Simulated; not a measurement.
# CH2NSn (SMILES N#[C][SnH2]) at UHSE06/def2-SVPD (core potential)

What is the vertical electron affinity of CH2NSn at UHSE06/def2-SVPD (core potential)? 

The calculation is run with an electronic-structure code.

60 further runs of the same task are left out: 60 set aside as unsound or not needed. Runs told in other sessions of the task aren't counted.

### Step 1. Starting point

CH2NSn: 5 atoms, total charge 0, spin state doublet. As SMILES, `N#[C][SnH2]`. The coordinates come from a PBE0-D4/def2-TZVP relaxation.

Bond lengths: N1–C2 1.154 Å, C2–Sn3 2.115 Å, Sn3–H4 1.710 Å, Sn3–H5 1.710 Å. Angles: N1–C2–Sn3 175.8°, C2–Sn3–H4 105.7°, C2–Sn3–H5 105.7°, H4–Sn3–H5 113.6°.

### Step 2. A single-point energy at UHSE06/def2-SVPD (core potential)

job.yaml

```yaml
crystal:
  periodic: [false, false, false]
  atoms:
    - {symbol: N, position_ang: [0.833800, -1.535700, 1.665600]}
    - {symbol: C, position_ang: [0.506000, -0.851500, 0.796000]}
    - {symbol: Sn, position_ang: [0.009600, 0.331100, -0.886300]}
    - {symbol: H, position_ang: [-1.648500, 0.038200, -1.184000]}
    - {symbol: H, position_ang: [0.349000, 1.944400, -0.432600]}
basis:
  gaussian: {orbitals: def2-SVPD}
magnetization: {spin_polarized: true, initial_magnetization: 1}
hamiltonian: {xc: {name: HSE06}}
accuracy: high
output: {orbitals: {seedname: orbitals}}
```

Command:

```
dft run job.yaml --threads 1 --pin off --max-ram 3480MiB --events-out events.jsonl --progress --plain --runs-dir runs
```

The log of the run:

```text
Warning: RAYON_NUM_THREADS=1 ignored (pool sized by the plan → 1); use --threads N
Functional definition: HSE06
  name "HSE06"
  parameter a = 0.25
  parameter omega = 0.11/bohr
  exchange = pbe_x - a*pbe_x_sr(omega) + a*exact_x_sr(omega)
  correlation = pbe_c
1938 factors; integrals over basis functions are off by at most 2.8e-9 eV
142 factors; integrals over basis functions are off by at most 1.2e-9 eV
mean field evaluation 1: about -8379.0156 eV, gradient 2.9e1 eV
mean field evaluation 2: about -8341.2817 eV, gradient 7.7e1 eV
mean field evaluation 4: about -8383.4343 eV, gradient 7.9e0 eV
mean field evaluation 8: about -8383.8707 eV, gradient 2.3e-1 eV
mean field evaluation 16: about -8383.8712 eV, gradient 6.7e-4 eV
mean field -8383.87118734 eV, -308.1015833427 hartree, gradient 5.0e-8 eV, S^2 0.752241; 0 other end points of the search recorded, 0 dependent functions left out
reference -8383.87119136 eV, -308.1015834906 hartree; 19, 18 occupied and 69, 70 virtual orbitals, 1938 factors
Total energy: -8383.87119136 eV, -308.1015834906 hartree
```

It took 12 s on 1 thread of Arm Neoverse V2, shared host; peak memory 0.4 GiB.

### Step 3. The singlet anion

molecule.yaml

```yaml
crystal:
  periodic: [false, false, false]
  atoms:
    - {symbol: "N", position_ang: [0.833800, -1.535700, 1.665600]}
    - {symbol: C, position_ang: [0.506000, -0.851500, 0.796000]}
    - {symbol: Sn, position_ang: [0.009600, 0.331100, -0.886300]}
    - {symbol: H, position_ang: [-1.648500, 0.038200, -1.184000]}
    - {symbol: H, position_ang: [0.349000, 1.944400, -0.432600]}
basis:
  gaussian:
    orbitals: def2-SVPD
total_charge: -1
hamiltonian:
  xc: {name: HSE06}
accuracy: high
output:
  orbitals: {seedname: orbitals}
```

Command:

```
dft run molecule.yaml --threads 1 --pin off --max-ram 3480MiB --events-out events.jsonl --progress --plain --runs-dir runs
```

The log of the run:

```text
Warning: RAYON_NUM_THREADS=1 ignored (pool sized by the plan → 1); use --threads N
Functional definition: HSE06
  name "HSE06"
  parameter a = 0.25
  parameter omega = 0.11/bohr
  exchange = pbe_x - a*pbe_x_sr(omega) + a*exact_x_sr(omega)
  correlation = pbe_c
1938 factors; integrals over basis functions are off by at most 2.8e-9 eV
142 factors; integrals over basis functions are off by at most 1.2e-9 eV
mean field evaluation 1: about -8385.0600 eV, gradient 1.5e1 eV
mean field evaluation 2: about -8384.5826 eV, gradient 2.3e1 eV
mean field evaluation 4: about -8385.8140 eV, gradient 1.3e0 eV
mean field evaluation 8: about -8385.9288 eV, gradient 6.7e-2 eV
mean field evaluation 16: about -8385.9288 eV, gradient 9.7e-6 eV
mean field -8385.92881639 eV, -308.1771998157 hartree, gradient 5.8e-8 eV, S^2 0.000000; 0 other end points of the search recorded, 0 dependent functions left out
reference -8385.92882051 eV, -308.1771999670 hartree; 19, 19 occupied and 69, 69 virtual orbitals, 1938 factors
Total energy: -8385.92882051 eV, -308.1771999670 hartree
```

It took 6.9 s on 1 thread of Arm Neoverse V2, shared host; peak memory 0.29 GiB.

### Step 4. Results

At UHSE06/def2-SVPD (core potential):

| quantity | value |
| --- | --- |
| doublet CH2NSn: total energy | -308.10158 Eh |
| doublet CH2NSn: HOMO energy (highest over α and β) | -6.66 eV |
| doublet CH2NSn: LUMO energy (lowest over α and β) | -4.37 eV |
| doublet CH2NSn: ⟨S²⟩ | 0.752 |
| singlet anion: total energy | -308.17720 Eh |
| singlet anion: HOMO energy | 0.25 eV |
| singlet anion: LUMO energy | 3.68 eV |
| singlet anion: HOMO–LUMO gap (to an unbound level, set by the basis) | 3.43 eV |
| vertical electron affinity (to the singlet anion) | 2.058 eV |

**Reading.** At fixed nuclei the extra electron is bound by 2.06 eV (47 kcal/mol). The HOMO (singlet anion) lies at positive energy, 0.25 eV, from the functional's self-interaction, a short basis or an electron that isn't bound; only total energies against the neutral tell.
